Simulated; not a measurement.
# TiRh: the cost of one run

Program: an electronic-structure code. Level of theory: DFT PBE, scalar-relativistic, plane waves, PAW, unless a step names another level. These are calculated values, not measurements.

1 further run of the same task is left out (set aside as unsound or not needed). Runs told in other sessions of the task aren't counted.

## 1. Starting point

Symmetry: P4/mmm, No. 123, tetragonal system. Conventional cell: a = 2.960 Å, b = 2.960 Å, c = 3.420 Å, α = 90.00°, β = 90.00°, γ = 90.00°. Around Ti (site symmetry 4/mmm) lie 8 Rh at 2.70 Å and 4 Ti at 2.96 Å. Around Rh (site symmetry 4/mmm) lie 8 Ti at 2.70 Å and 4 Rh at 2.96 Å.

Coordinates:

```cif
data_structure
_symmetry_space_group_name_H-M 'P 1'
_symmetry_Int_Tables_number 1
_cell_length_a 2.9600
_cell_length_b 2.9600
_cell_length_c 3.4205
_cell_angle_alpha 90.000
_cell_angle_beta 90.000
_cell_angle_gamma 90.000
_cell_volume 29.97
loop_
_atom_site_label
_atom_site_type_symbol
_atom_site_fract_x
_atom_site_fract_y
_atom_site_fract_z
_atom_site_occupancy
Ti1 Ti 0.50000 0.50000 0.50000 1
Rh1 Rh 0.00000 0.00000 0.00000 1
```

It is the end of an earlier relaxation with the same method, from a database cell with other species swapped in; it needn't be the stable form of this composition. At a tolerance of 0.05 Å it has space group P4/mmm (No. 123); it has 14.98 Å³/atom, an uncorrected energy of -0.74 eV/atom over the elements.

## 2. Static run: bands, density of states and charges

Input file input.yaml:

```yaml
crystal:
  lattice:
    - [2.9600349718, 0.0, 0.0]
    - [0.0, 2.9600349718, 0.0]
    - [0.0, 0.0, 3.4204814919]
  atoms:
    - { symbol: Ti, position: [0.5, 0.5, 0.5] }
    - { symbol: Rh, position: [0.0, 0.0, 0.0] }
basis:
  ecutwfc: 420
kpoints:
  mp_grid: { grid: [18, 18, 16] }
  band_path:
    path:
      - [[0.0, 0.0, 0.0], [0.0, 0.5, 0.0], [0.5, 0.5, 0.0], [0.0, 0.0, 0.0], [0.0, 0.0, 0.5], [0.0, 0.5, 0.5], [0.5, 0.5, 0.5], [0.0, 0.0, 0.5]]
      - [[0.0, 0.5, 0.0], [0.0, 0.5, 0.5]]
      - [[0.5, 0.5, 0.0], [0.5, 0.5, 0.5]]
    npoints: 14
hamiltonian:
  xc: pbe
scf:
  occupations: { method: gaussian, width: 0.1 }
  n_extra_bands: 6
output:
  forces: true
  stress: true
  eigenvalues: true
  populations: true
  dos: { projected: true, de: 0.02, nscf_kmesh: { grid: [22, 22, 20] } }
  bader: true
  write_density: true
  write_potential: true
  elf: true
  volumetric_format: npy
```

Started as:

```sh
$ dft run input.yaml --threads 1 --pin off --max-ram 2560MiB --backend cpu --events-out ev --progress --plain --runs-dir out
```

**Question.** How long does this run take on 1 thread of Intel Xeon at 2.50GHz (Skylake/Cascade Lake), shared host, and how much memory does it need?

About 90 s, with a peak of 0.64 GiB.
